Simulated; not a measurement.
# IrF: one candidate structure, part 3 of 4

Where does IrF go from the start given, rock salt type (Fm-3m, No. 225)?

DFT PBE, scalar-relativistic, plane waves, PAW. Earlier steps stand in the parts before.

### Step 4. Full relaxation


Contents of input.yaml:

```yaml
crystal:
  lattice:
    - [0.0, 2.3901953552, 2.3901953552]
    - [2.3901953552, 0.0, 2.3901953552]
    - [2.3901953552, 2.3901953552, 0.0]
  atoms:
    - { symbol: Ir, position: [0.0, 0.0, 0.0] }
    - { symbol: F, position: [0.5, 0.5, 0.5] }
basis:
  ecutwfc: 420
kpoints:
  mp_grid: { grid: [20, 20, 20] }
hamiltonian:
  xc: pbe
scf:
  occupations: { method: gaussian, width: 0.1 }
output:
  forces: true
  stress: true
  eigenvalues: true
relax:
  adjacent_minimum: "off"
  f_tol: 0.01
  max_steps: 80
  cell: { stress_tol: 0.05 }
```

Launch:

```sh
dft run input.yaml --threads 1 --pin off --max-ram 2560MiB --backend cpu --events-out ev --progress --plain --runs-dir out
```

The program printed (excerpt; [...] marks lines left out):

```text
Warning: RAYON_NUM_THREADS=1 ignored (pool sized by the plan → 1); use --threads N
[...]
Pseudopotentials: kind: paw
Pseudopotential: Ir, paw, valence charge 17, recommended cutoff 420 eV (normal), Ir.paw
Pseudopotential: F, paw, valence charge 7, recommended cutoff 420 eV (normal), F.paw
Functional definition: PBE
[...]
Crystal: 2 atoms, lattice volume = 27.311 Å³
[...]
  F+E_penalty+E_count = -12738.42460685 eV   max|allowed force component| = 1.285e-29 eV/Å   (the final SCF, on the basis selected at the relaxed cell)
  cell:  # Å, volume = 27.4024 Å³
    - [1.9744566627470404e-34, 2.392873704805542, 2.392873704805542]
    - [2.392873704805542, -6.70146850250523e-34, 2.392873704805542]
    - [2.392873704805542, 2.392873704805542, 7.629265340013616e-34]
  atoms:
    - { symbol: Ir, position: [2.360632519806285e-37, -2.3606325197681163e-37, -4.721265039578218e-37] }
    - { symbol: F, position: [0.5, 0.5, 0.5] }
```

It took 22 s on 1 thread of Intel Xeon 6975P-C (Granite Rapids), shared host; peak memory 0.42 GiB.

Step by step:

| step | energy from step 1 (eV/cell) | largest force component (eV/Å) | pressure (GPa) | volume (Å³) |
| --- | --- | --- | --- | --- |
| 1 | 0.0000 | 0.0000 | 0.45 | 27.31 |
| 2 | 0.0002 | 0.0000 | -0.16 | 27.43 |
| 3 | 0.0001 | 0.0000 | 0.00 | 27.40 |
| 4 | -0.0001 | 0.0000 | 0.02 | 27.40 |

Step 1 is the start. Step 4 repeats the geometry before it on a plane-wave basis chosen anew for that cell, so its energy need not be comparable with the rows above.

Lengths and angles in the start's conventional setting:

|  | before | after | change |
| --- | --- | --- | --- |
| a (Å) | 4.780 | 4.786 | +0.1 % |
| b (Å) | 4.780 | 4.786 | +0.1 % |
| c (Å) | 4.780 | 4.786 | +0.1 % |
| volume (Å³/atom) | 13.66 | 13.70 | +0.3 % |
| shortest distance (Å) | 2.390 | 2.393 | +0.1 % |
| space group (0.01 Å) | Fm-3m | Fm-3m | same |

The run keeps the 48 symmetry operations of the start, so it could not have lowered the symmetry.

### Step 5. Changing settings: lower_state_search off

Contents of input.yaml:

```yaml
crystal:
  lattice:
    - [0.0, 2.3928737048, 2.3928737048]
    - [2.3928737048, 0.0, 2.3928737048]
    - [2.3928737048, 2.3928737048, 0.0]
  atoms:
    - { symbol: Ir, position: [0.0, 0.0, 0.0] }
    - { symbol: F, position: [0.5, 0.5, 0.5] }
basis:
  ecutwfc: 420
kpoints:
  mp_grid: { grid: [20, 20, 20] }
hamiltonian:
  xc: pbe
scf:
  occupations: { method: gaussian, width: 0.1 }
  lower_state_search: "off"
output:
  forces: true
  eigenvalues: true
  stress: true
```

Launch:

```sh
dft run input.yaml --threads 1 --pin off --max-ram 2560MiB --backend cpu --events-out ev --progress --plain --runs-dir out
```

The program printed (excerpt; [...] marks lines left out):

```text
Warning: RAYON_NUM_THREADS=1 ignored (pool sized by the plan → 1); use --threads N
[...]
[... 4 set-up lines as earlier in the session ...]
[...]
Crystal: 2 atoms, lattice volume = 27.402 Å³
[...]
  atom   2  F      0.00000000    -0.00000000    -0.00000000
[...]
--- Stress (GPa, compression-positive) ---
        0.018098       0.000000      -0.000000
        0.000000       0.018098       0.000000
       -0.000000      -0.000000       0.018098
  P = ⅓ Tr σ = 0.0181 GPa (0.181 kbar)
--- Band table (eV; the first three rows and the last of 256) ---
  k-point 0: bands = ["-77.1407", "-34.0385", "-34.0385", "-34.0385", "-10.9613", "8.0628", "8.0628", "8.0628", "10.7405", "12.2692", "12.2692", "12.2692", "12.9970", "12.9970", "26.7381", "33.5242"]
[...]
```

Run time: 5 s. Hardware: 1 thread of Intel Xeon 6975P-C (Granite Rapids), shared host; peak memory 0.39 GiB.

```tsv
run	ending	energy change	pressure (GPa)	gap (eV)	force (eV/Å)	cycles	time
step 4	converged	0	0.0	0.00	0.00	-	22 s
variant	converged	0.0 meV/atom	0.0	0.00	0.00	6	5 s
```

The changed input (search for lower states) leaves the energy the same to the digits printed.

### Step 6. Reference for the rattle test

Contents of input.yaml:

```yaml
crystal:
  lattice:
    - [-2.3928737048, 0.0, -2.3928737048]
    - [-2.3928737048, -4.7857474096, 2.3928737048]
    - [-2.3928737048, 4.7857474096, 2.3928737048]
  atoms:
    - { symbol: Ir, position: [0.5, 0.5, 1.0] }
    - { symbol: Ir, position: [1.0, 1.0, 0.0] }
    - { symbol: Ir, position: [0.0, 0.5, 0.5] }
    - { symbol: Ir, position: [0.5, 1.0, 0.5] }
    - { symbol: F, position: [0.0, 0.75, 0.25] }
    - { symbol: F, position: [0.5, 0.25, 0.25] }
    - { symbol: F, position: [0.5, 0.75, 0.75] }
    - { symbol: F, position: [0.0, 0.25, 0.75] }
basis:
  ecutwfc: 420
kpoints:
  mp_grid: { grid: [8, 4, 4] }
hamiltonian:
  xc: pbe
scf:
  occupations: { method: gaussian, width: 0.1 }
output:
  forces: true
  stress: true
  eigenvalues: true
```

Launch:

```sh
dft run input.yaml --threads 1 --pin off --max-ram 2560MiB --backend cpu --events-out ev --progress --plain --runs-dir out
```

The program printed (excerpt; [...] marks lines left out):

```text
[...]
SCF converged after 7 iterations
Free energy (F): -50953.674981 eV
[...]
E sigma→0 (E₀):  -50953.631836 eV
Entropy (-TS):   -0.086290 eV (-10.786 meV/atom)
Fermi energy:    14.069689 eV
[...]
--- Forces (eV/Å), atoms counted from 1 ---
  atom   1  Ir    -0.00000000     0.00000000     0.00000000
  atom   2  Ir    -0.00000000     0.00000000     0.00000000
  atom   3  Ir    -0.00000000     0.00000000     0.00000000
[...]
  atom   5  F     -0.00000000     0.00000000     0.00000000
  atom   6  F      0.00000000     0.00000000     0.00000000
  atom   7  F      0.00000000     0.00000000     0.00000000
  atom   8  F      0.00000000     0.00000000    -0.00000000
[...]
--- Stress (GPa, compression-positive) ---
        0.063279       0.000000       0.009553
        0.000000       0.119127       0.000000
        0.009553       0.000000       0.063279
  P = ⅓ Tr σ = 0.0819 GPa (0.819 kbar)
--- Band table (eV; the first three rows and the last of 35) ---
[...]
```

Wall time 8 s (1 thread of Intel Xeon 6975P-C (Granite Rapids), shared host); peak memory 0.47 GiB.

The cell is 4 times the relaxed one, so that distortions of longer period can show.

[end of part 3 of 4]
